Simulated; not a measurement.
**H2Se2Si: vertical and adiabatic energies of changing the electron count**

Aim: vertical and adiabatic energies of changing the electron count, for H2Se2Si, run from a script.

Computed with an electronic-structure code through its Python package. Level of theory: CAM-B3LYP/def2-SVP.

## Step 1: The system

Bond lengths: Si1–Se2 2.220 Å, Si1–Se3 2.174 Å, Se2–Se3 2.415 Å, Si1–H4 1.428 Å, Si1–H5 1.504 Å. Angles: Si1–Se2–Se3 55.7°, Se2–Si1–Se3 66.7°, Se2–Si1–H4 114.3°, Se2–Si1–H5 115.0°, Se3–Si1–H4 114.6°, Se3–Si1–H5 115.7°, H4–Si1–H5 119.5°, Si1–Se3–Se2 57.6°.

No structure file is read: the coordinates are typed or built in the script.

## Step 2: Script

Input file adiabatic_h2se2si.py:

```python
from dataclasses import dataclass
import itertools

import dft as az
from ase.data import atomic_numbers, covalent_radii
import numpy as np


@dataclass(frozen=True)
class Options:
    basis: str = 'def2-SVP'
    xc: str = 'cam_b3lyp'
    charge: int = 1


opts = Options()


def main() -> None:
    mol = (
        az.Crystal.molecule()
        .atom('Si', (-0.2983, 0.2039, -0.2319))
        .atom('Se', (0.7282, -0.1426, 1.7063))
        .atom('Se', (1.2051, -1.3638, -0.3215))
        .atom('H', (-1.6469, -0.2632, -0.2744))
        .atom('H', (0.0617, 1.492, -0.92))
    )

    base = (
        mol.calculation()
        .basis(gaussian=opts.basis)
        .functional(opts.xc)
    )
    symbols = [site.symbol for site in mol.cartesian_sites]
    start = np.array([site.position_ang for site in mol.cartesian_sites], dtype=float)
    rep = base.relax(force_tolerance=0.01).run().report
    end = np.array(rep['positions_ang'])

    minimum = az.Crystal.molecule()
    for symbol, place in zip(symbols, end):
        minimum = minimum.atom(symbol, place.tolist())
    ion = (
        minimum.calculation()
        .basis(gaussian=opts.basis)
        .functional(opts.xc)
        .charge(opts.charge)
        .spin('collinear', total=1)
    )
    vertical = ion.run().report
    settled = ion.relax(force_tolerance=0.01, max_steps=80).run().report
    print(f'vertical ionisation energy   {vertical["free_energy_ev"] - rep["free_energy_ev"]:.3f} eV')
    print(f'adiabatic, no zero point     {settled["free_energy_ev"] - rep["free_energy_ev"]:.3f} eV')
    print(f'relaxation energy of the ion {vertical["free_energy_ev"] - settled["free_energy_ev"]:.3f} eV')
    ionised = np.array(settled['positions_ang'])
    radius = [covalent_radii[atomic_numbers[s]] for s in symbols]
    span = lambda where, i, j: np.linalg.norm(where[i] - where[j])
    bonded = [(i, j) for i, j in itertools.combinations(range(len(symbols)), 2) if min(span(end, i, j), span(ionised, i, j)) < 1.2 * (radius[i] + radius[j])]
    print('pair        before    after (A)')
    for i, j in bonded:
        print(f'{symbols[i]}{i}-{symbols[j]}{j}'.ljust(10), f'{span(end, i, j):8.4f} {span(ionised, i, j):8.4f}')
    for first, second in list(itertools.combinations(bonded, 2)):
        shared = set(first) & set(second)
        if shared and symbols[(j := shared.pop())] != 'H':
            i, k = sorted((set(first) | set(second)) - {j})
            u, v = ionised[i] - ionised[j], ionised[k] - ionised[j]
            angle = np.degrees(np.arccos(np.clip(u @ v / np.linalg.norm(u) / np.linalg.norm(v), -1, 1)))
            print(f'final angle {symbols[i]}{i}-{symbols[j]}{j}-{symbols[k]}{k}: {angle:.2f} deg')


if __name__ == '__main__':
    main()
```

## Step 3: The calls as engine input

The engine receives this input (first run):

```yaml
crystal:
  periodic: [false, false, false]
  atoms:
    - { symbol: Si, position_ang: [-0.2983, 0.2039, -0.2319] }
    - { symbol: Se, position_ang: [0.7282, -0.1426, 1.7063] }
    - { symbol: Se, position_ang: [1.2051, -1.3638, -0.3215] }
    - { symbol: H, position_ang: [-1.6469, -0.2632, -0.2744] }
    - { symbol: H, position_ang: [0.0617, 1.492, -0.92] }
basis:
  gaussian:
    orbitals: def2-SVP
hamiltonian:
  xc: cam_b3lyp
relax:
  f_tol: 0.01
```

## Step 4: Running it

The run is started by

```sh
$ python adiabatic_h2se2si.py
```

The log of the run:

```text
vertical ionisation energy   8.370 eV
adiabatic, no zero point     8.142 eV
relaxation energy of the ion 0.227 eV
pair        before    after (A)
Si0-Se1      2.2491   2.3090
Si0-Se2      2.2484   2.3090
Si0-H3       1.4798   1.4713
Si0-H4       1.4796   1.4713
Se1-Se2      2.4451   2.2972
final angle Se1-Si0-Se2: 59.66 deg
final angle Se1-Si0-H3: 115.07 deg
final angle Se1-Si0-H4: 115.07 deg
final angle Si0-Se1-Se2: 60.17 deg
final angle Se2-Si0-H3: 115.07 deg
final angle Se2-Si0-H4: 115.07 deg
final angle Si0-Se2-Se1: 60.17 deg
final angle H3-Si0-H4: 121.53 deg
```

Run time: 77 s. Hardware: 1 thread of Arm Neoverse V1, shared host; peak memory 0.45 GiB.

## Step 5: What changed from run to run

The engine's inputs for the other runs:

Run 2, against run 1:

```diff
@@ -4,5 +4,5 @@
-    - { symbol: Si, position_ang: [-0.2983, 0.2039, -0.2319] }
-    - { symbol: Se, position_ang: [0.7282, -0.1426, 1.7063] }
-    - { symbol: Se, position_ang: [1.2051, -1.3638, -0.3215] }
-    - { symbol: H, position_ang: [-1.6469, -0.2632, -0.2744] }
-    - { symbol: H, position_ang: [0.0617, 1.492, -0.92] }
+    - { symbol: Si, position_ang: [-0.2849364786905414, 0.20933239346170213, -0.21946597258082065] }
+    - { symbol: Se, position_ang: [0.7674599604061648, -0.15841336080475077, 1.7339514819396182] }
+    - { symbol: Se, position_ang: [1.2743412377740346, -1.4082448793613254, -0.3055370652599622] }
+    - { symbol: H, position_ang: [-1.704653707071212, -0.19456347857758177, -0.32425941977417055] }
+    - { symbol: H, position_ang: [-0.002411012418446332, 1.4781893252819558, -0.9261890243246647] }
@@ -14,2 +14,4 @@
-relax:
-  f_tol: 0.01
+magnetization:
+  spin_polarized: true
+  initial_magnetization: 1.0
+total_charge: 1.0
```

Run 3, against run 1:

```diff
@@ -4,5 +4,5 @@
-    - { symbol: Si, position_ang: [-0.2983, 0.2039, -0.2319] }
-    - { symbol: Se, position_ang: [0.7282, -0.1426, 1.7063] }
-    - { symbol: Se, position_ang: [1.2051, -1.3638, -0.3215] }
-    - { symbol: H, position_ang: [-1.6469, -0.2632, -0.2744] }
-    - { symbol: H, position_ang: [0.0617, 1.492, -0.92] }
+    - { symbol: Si, position_ang: [-0.2849364786905414, 0.20933239346170213, -0.21946597258082065] }
+    - { symbol: Se, position_ang: [0.7674599604061648, -0.15841336080475077, 1.7339514819396182] }
+    - { symbol: Se, position_ang: [1.2743412377740346, -1.4082448793613254, -0.3055370652599622] }
+    - { symbol: H, position_ang: [-1.704653707071212, -0.19456347857758177, -0.32425941977417055] }
+    - { symbol: H, position_ang: [-0.002411012418446332, 1.4781893252819558, -0.9261890243246647] }
@@ -13,0 +14,4 @@
+magnetization:
+  spin_polarized: true
+  initial_magnetization: 1.0
+total_charge: 1.0
@@ -15,0 +20 @@
+  max_steps: 80
```

## Step 6: The engine's runs

From the records of these 3 runs:

```tsv
run	kind of run	system	unpaired or total moment	energy (eV)	<S²>	SCF cycles in all	CPU time (s)
1	relaxation	H2Se2Si	not set	-138598.4934	0.00	46	24
2	single point	H2Se2Si, charge +1	1	-138590.1236	0.76	26	9.6
3	relaxation	H2Se2Si, charge +1	1	-138590.3510	0.76	60	44
```

Totals carry meaning only in balanced differences at one level of theory.

## Step 7: How the relaxation of run 1 went

The steps of the relaxation:

| step | E - E(step 1) (eV) | largest force component (eV/Å) |
| --- | --- | --- |
| 1 | 0.0000 | 1.4405 |
| 2 | -0.1158 | 0.3034 |
| 3 | -0.1212 | 0.0441 |
| 4 | -0.1213 | 0.0058 |

Step 1 is the start.

Before: Bond lengths: Si1–Se2 2.220 Å, Si1–Se3 2.174 Å, Se2–Se3 2.415 Å, Si1–H4 1.428 Å, Si1–H5 1.504 Å. Angles: Si1–Se2–Se3 55.7°, Se2–Si1–Se3 66.7°, Se2–Si1–H4 114.3°, Se2–Si1–H5 115.0°, Se3–Si1–H4 114.6°, Se3–Si1–H5 115.7°, H4–Si1–H5 119.5°, Si1–Se3–Se2 57.6°.

After: Bond lengths: Si1–Se2 2.249 Å, Si1–Se3 2.248 Å, Se2–Se3 2.445 Å, Si1–H4 1.480 Å, Si1–H5 1.480 Å. Angles: Si1–Se2–Se3 57.1°, Se2–Si1–Se3 65.9°, Se2–Si1–H4 117.8°, Se2–Si1–H5 117.8°, Se3–Si1–H4 117.8°, Se3–Si1–H5 117.8°, H4–Si1–H5 112.5°, Si1–Se3–Se2 57.1°.

## Step 8: Path of the relaxation of run 3

The steps of the relaxation:

| step | E - E(step 1) (eV) | largest force component (eV/Å) |
| --- | --- | --- |
| 1 | 0.0000 | 1.4844 |
| 2 | -0.1934 | 0.9738 |
| 3 | -0.2271 | 0.0432 |
| 4 | -0.2273 | 0.0086 |

Step 1 is the start.

Before: Bond lengths: Si1–Se2 2.249 Å, Si1–Se3 2.248 Å, Se2–Se3 2.445 Å, Si1–H4 1.480 Å, Si1–H5 1.480 Å. Angles: Si1–Se2–Se3 57.1°, Se2–Si1–Se3 65.9°, Se2–Si1–H4 117.8°, Se2–Si1–H5 117.8°, Se3–Si1–H4 117.8°, Se3–Si1–H5 117.8°, H4–Si1–H5 112.5°, Si1–Se3–Se2 57.1°.

After: Bond lengths: Si1–Se2 2.309 Å, Si1–Se3 2.309 Å, Se2–Se3 2.297 Å, Si1–H4 1.471 Å, Si1–H5 1.471 Å. Angles: Si1–Se2–Se3 60.2°, Se2–Si1–Se3 59.7°, Se2–Si1–H4 115.1°, Se2–Si1–H5 115.1°, Se3–Si1–H4 115.1°, Se3–Si1–H5 115.1°, H4–Si1–H5 121.5°, Si1–Se3–Se2 60.2°.

## Step 9: What came out

| quantity | value |
| --- | --- |
| vertical ionisation energy | 8.370 eV |
| adiabatic ionisation energy, no zero point | 8.142 eV |
| runs compared | 3 |

What this shows: The ionisation energy is a difference of two total energies at the neutral geometry; letting the ion relax lowers it by 0.23 eV. In CPU time, run 3 cost about 4.6 times as much as run 2. Run 1: The relaxation took 3 moves; the largest shift is 0.103 Å, of atom 4 (H). Run 3: After 3 moves the largest shift is 0.087 Å, of atom 1 (Si). The energies are electronic: no zero-point or thermal terms, and the basis set is short of its limit. The product may relax into another structure. Each relaxation finds its nearest minimum, which needn't be the lowest.
